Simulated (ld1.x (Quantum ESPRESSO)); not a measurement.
# An ultrasoft potential for F, from input to tests

Do these settings give a usable potential? It is generated, then checked for transferability, scattering, ghosts and hardness.

Method: ld1.x (Quantum ESPRESSO) 7.5, LDA (PW92), scalar-relativistic.

## (1) Starting point

Typed settings, in words:

| Property | Result |
| --- | --- |
| element | fluorine (F, Z = 9) |
| type | ultrasoft |
| frozen core | [He] |
| valence charge | 7 |
| reference configuration | 2s2 2p5 |
| partial waves | 2s (bound): rcut 0.60, rcutus 0.65 bohr; 2s channel at -1.7 Ry: rcut 0.60, rcutus 0.65 bohr; 2p (bound): rcut 1.65, rcutus 1.85 bohr; 2p channel at -0.5 Ry: rcut 1.65, rcutus 1.85 bohr; 3d channel at 0.05 Ry: rcut 1.10, rcutus 1.35 bohr; 3d channel at 1.35 Ry: rcut 1.10, rcutus 1.35 bohr |
| local potential | all-electron potential smoothed inside 1.50 bohr (lloc = -1) |
| core correction | a·sin(br)/r model core inside 0.40 bohr |
| augmentation charge | PSQ, radius 0.50 bohr |

An earlier all-electron run gives the scale for the radii.

All-electron outer shells of the reference configuration (LDA (PW92), scalar-relativistic, ld1.x):

```csv
shell,level (eV),outermost node (bohr),outermost maximum (bohr)
1s,-658.94,–,0.12
2s,-29.65,0.24,0.77
2p,-11.30,–,0.71
```

## (2) Generation

Input file F.in:

```
 &input
   title='F', zed=9., rel=1, dft='PW', iswitch=3,
   config='[He] 2s2 2p5 3d-2',
   nld=3, rlderiv=2.00, eminld=-4.0, emaxld=5.0, deld=0.02
 /
 &inputp
   pseudotype=3, tm=.true., lloc=-1, rcloc=1.50,
   nlcc=.true., rcore=0.40,
   which_augfun='PSQ', rmatch_augfun=0.50,
   file_pseudopw='F.UPF', file_wfcaegen='ae.wfc', file_wfcncgen='nc.wfc', file_beta='beta', file_chi='chi', file_wfcusgen='us.wfc'
 /
6
2S  1  0   2.00   0.00  0.60  0.65  0.0
2S  1  0   0.00  -1.70  0.60  0.65  0.0
2P  2  1   5.00   0.00  1.65  1.85  0.0
2P  2  1   0.00  -0.50  1.65  1.85  0.0
3D  3  2  -2.00   0.05  1.10  1.35  0.0
3D  3  2  -2.00   1.35  1.10  1.35  0.0
 &test
   configts(1)='2s2 2p5'
 /
```

Launch:

```console
$ ld1.x < F.in > F.out
```

What the program wrote to F.out (without the banner and most projector matrices):

```text
     Program LD1 v.7.5
     --------------------------- All-electron run ----------------------------

     F
     scalar relativistic calculation

     atomic number is  9.00
     dft =PW   lsd =0 sic =0 latt =0  beta=0.20 tr2=1.0E-14
     Exchange-correlation= PW
                           (   1   4   0   0   0   0   0)
     mesh =1105 r(mesh) =  99.76081 a.u. xmin = -7.00 dx = 0.01250
     1 Ry =  13.60569312 eV, c = 137.03599908

     n l     nl                  e(Ry)          e(Ha)          e(eV)
     1 0     1S 1( 2.00)       -48.4315       -24.2158      -658.9448
     2 0     2S 1( 2.00)        -2.1792        -1.0896       -29.6490
     2 1     2P 1( 5.00)        -0.8302        -0.4151       -11.2953

     final scf error:  5.0E-15 reached in  40 iterations

     Etot =    -198.377594 Ry,     -99.188797 Ha,   -2699.064669 eV

     Ekin =     197.872565 Ry,      98.936283 Ha,    2692.193401 eV
     Encl =    -476.135291 Ry,    -238.067645 Ha,   -6478.150648 eV
     Eh   =      99.142751 Ry,      49.571376 Ha,    1348.905851 eV
     Exc  =     -19.257620 Ry,      -9.628810 Ha,    -262.013274 eV

     normalization and overlap integrals

     s(1S/1S) =  1.000000  <r> =   0.1772  <r2> =    0.0424  r(max) =   0.1154
     s(2S/2S) =  1.000000  <r> =   1.0100  <r2> =    1.2456  r(max) =   0.7713
     s(2P/2P) =  1.000000  <r> =   1.1044  <r2> =    1.6353  r(max) =   0.7066

     ------------------------ End of All-electron run ------------------------

     --------------------- Generating US pseudopotential ---------------------

      Generating local potential from pseudized AE potential:
      Matching radius rcloc =   1.5000

      Local pseudo, rcloc= 1.496 Estimated cut-off energy=    11.03 Ry

      Computing core charge for nlcc:

       r > 0.40 : true rho core
       r < 0.40 : rho core = a sin(br)/r    a=   4.94  b=   6.65

      Integrated core pseudo-charge :   0.39
      Wfc-us  2S rcutus= 0.656  Estimated cut-off energy=    99.65 Ry
      Wfc-us  2S rcutus= 0.656  Estimated cut-off energy=   100.33 Ry
      Wfc-us  2P rcutus= 1.827  Estimated cut-off energy=    24.23 Ry
      Wfc-us  2P rcutus= 1.827  Estimated cut-off energy=    28.83 Ry
      Wfc-us  3D rcutus= 1.354  Estimated cut-off energy=    55.23 Ry
      Wfc-us  3D rcutus= 1.354  Estimated cut-off energy=    56.39 Ry

     Q pseudized with Bessel functions
     Expected ecutrho=    1410.6250 due to l1=  2   l2=  2

     ------------------- End of pseudopotential generation -------------------

     [... the all-electron block is printed once more ...]


     Computing logarithmic derivative in   2.00681
     Computing logarithmic derivative in   2.00681
     Computing the partial wave expansion
     R is outside the sphere for l=    0 j= 0.00
     R is outside the sphere for l=    0 j= 0.00
     R is outside the sphere for l=    1 j= 0.00
     R is outside the sphere for l=    1 j= 0.00
     R is outside the sphere for l=    2 j= 0.00
     R is outside the sphere for l=    2 j= 0.00

     ---------------------- Testing the pseudopotential ----------------------

     F
     scalar relativistic calculation

     atomic number is  9.00   valence charge is  7.00
     dft =PW   lsd =0 sic =0 latt =0  beta=0.20 tr2=1.0E-14
     mesh =1105 r(mesh) =  99.76081 xmin = -7.00 dx = 0.01250

     n l     nl             e AE (Ry)        e PS (Ry)    De AE-PS (Ry)
     1 0     2S   1( 2.00)       -2.17916       -2.17916       -0.00000
     2 1     2P   1( 5.00)       -0.83019       -0.83019        0.00000

     eps = 1.5E-18  iter =  4

     Etot =    -198.377594 Ry,     -99.188797 Ha,   -2699.064669 eV
     Etotps =   -48.966816 Ry,     -24.483408 Ha,    -666.227474 eV

     Ekin =      12.214633 Ry,       6.107316 Ha,     166.188543 eV
     Encl =     -97.699775 Ry,     -48.849887 Ha,   -1329.273156 eV
     Ehrt =      42.369509 Ry,      21.184755 Ha,     576.466542 eV
     Ecxc =      -9.809074 Ry,      -4.904537 Ha,    -133.459250 eV
     (Ecc =      -0.627929 Ry,      -0.313965 Ha,      -8.543414 eV)
     Epseu=       3.957891 Ry,       1.978945 Ha,      53.849847 eV

     ---------------------- End of pseudopotential test ----------------------
```

It took 1.4 s on 1 thread of Neoverse-V1, shared host. This counts the later configuration tests of the new file too.

Partial waves on a coarse radial grid (AE all-electron, PS pseudo):

| r (bohr) | 2s AE | 2s PS | 2p AE | 2p PS |
| --- | --- | --- | --- | --- |
| 0.093 | -0.4523 | 0.1376 | 0.1239 | 0.0119 |
| 0.185 | -0.2353 | 0.2833 | 0.3402 | 0.0462 |
| 0.278 | 0.1361 | 0.4437 | 0.5449 | 0.1010 |
| 0.370 | 0.4730 | 0.6092 | 0.7014 | 0.1710 |
| 0.463 | 0.7286 | 0.7685 | 0.8091 | 0.2525 |
| 0.555 | 0.8936 | 0.8988 | 0.8719 | 0.3380 |
| 0.648 | 0.9853 | 0.9853 | 0.9003 | 0.4231 |
| 0.740 | 1.0191 | 1.0191 | 0.9026 | 0.5006 |
| 0.833 | 1.0122 | 1.0122 | 0.8866 | 0.5675 |
| 0.925 | 0.9779 | 0.9779 | 0.8583 | 0.6188 |
| 1.018 | 0.9257 | 0.9257 | 0.8218 | 0.6536 |
| 1.110 | 0.8642 | 0.8642 | 0.7809 | 0.6708 |
| 1.203 | 0.7972 | 0.7972 | 0.7373 | 0.6715 |
| 1.295 | 0.7298 | 0.7298 | 0.6933 | 0.6580 |
| 1.388 | 0.6630 | 0.6630 | 0.6491 | 0.6331 |
| 1.480 | 0.5996 | 0.5996 | 0.6065 | 0.6007 |
| 1.573 | 0.5394 | 0.5394 | 0.5650 | 0.5637 |
| 1.665 | 0.4840 | 0.4840 | 0.5258 | 0.5257 |
| 1.758 | 0.4325 | 0.4325 | 0.4881 | 0.4881 |
| 1.850 | 0.3859 | 0.3859 | 0.4529 | 0.4529 |
| 1.943 | 0.3432 | 0.3432 | 0.4195 | 0.4195 |
| 2.035 | 0.3050 | 0.3050 | 0.3885 | 0.3885 |
| 2.128 | 0.2703 | 0.2703 | 0.3592 | 0.3592 |
| 2.220 | 0.2395 | 0.2395 | 0.3321 | 0.3321 |
| 2.313 | 0.2116 | 0.2116 | 0.3067 | 0.3067 |
| 2.405 | 0.1871 | 0.1871 | 0.2832 | 0.2832 |

(Part 1 of 2 ends here.)
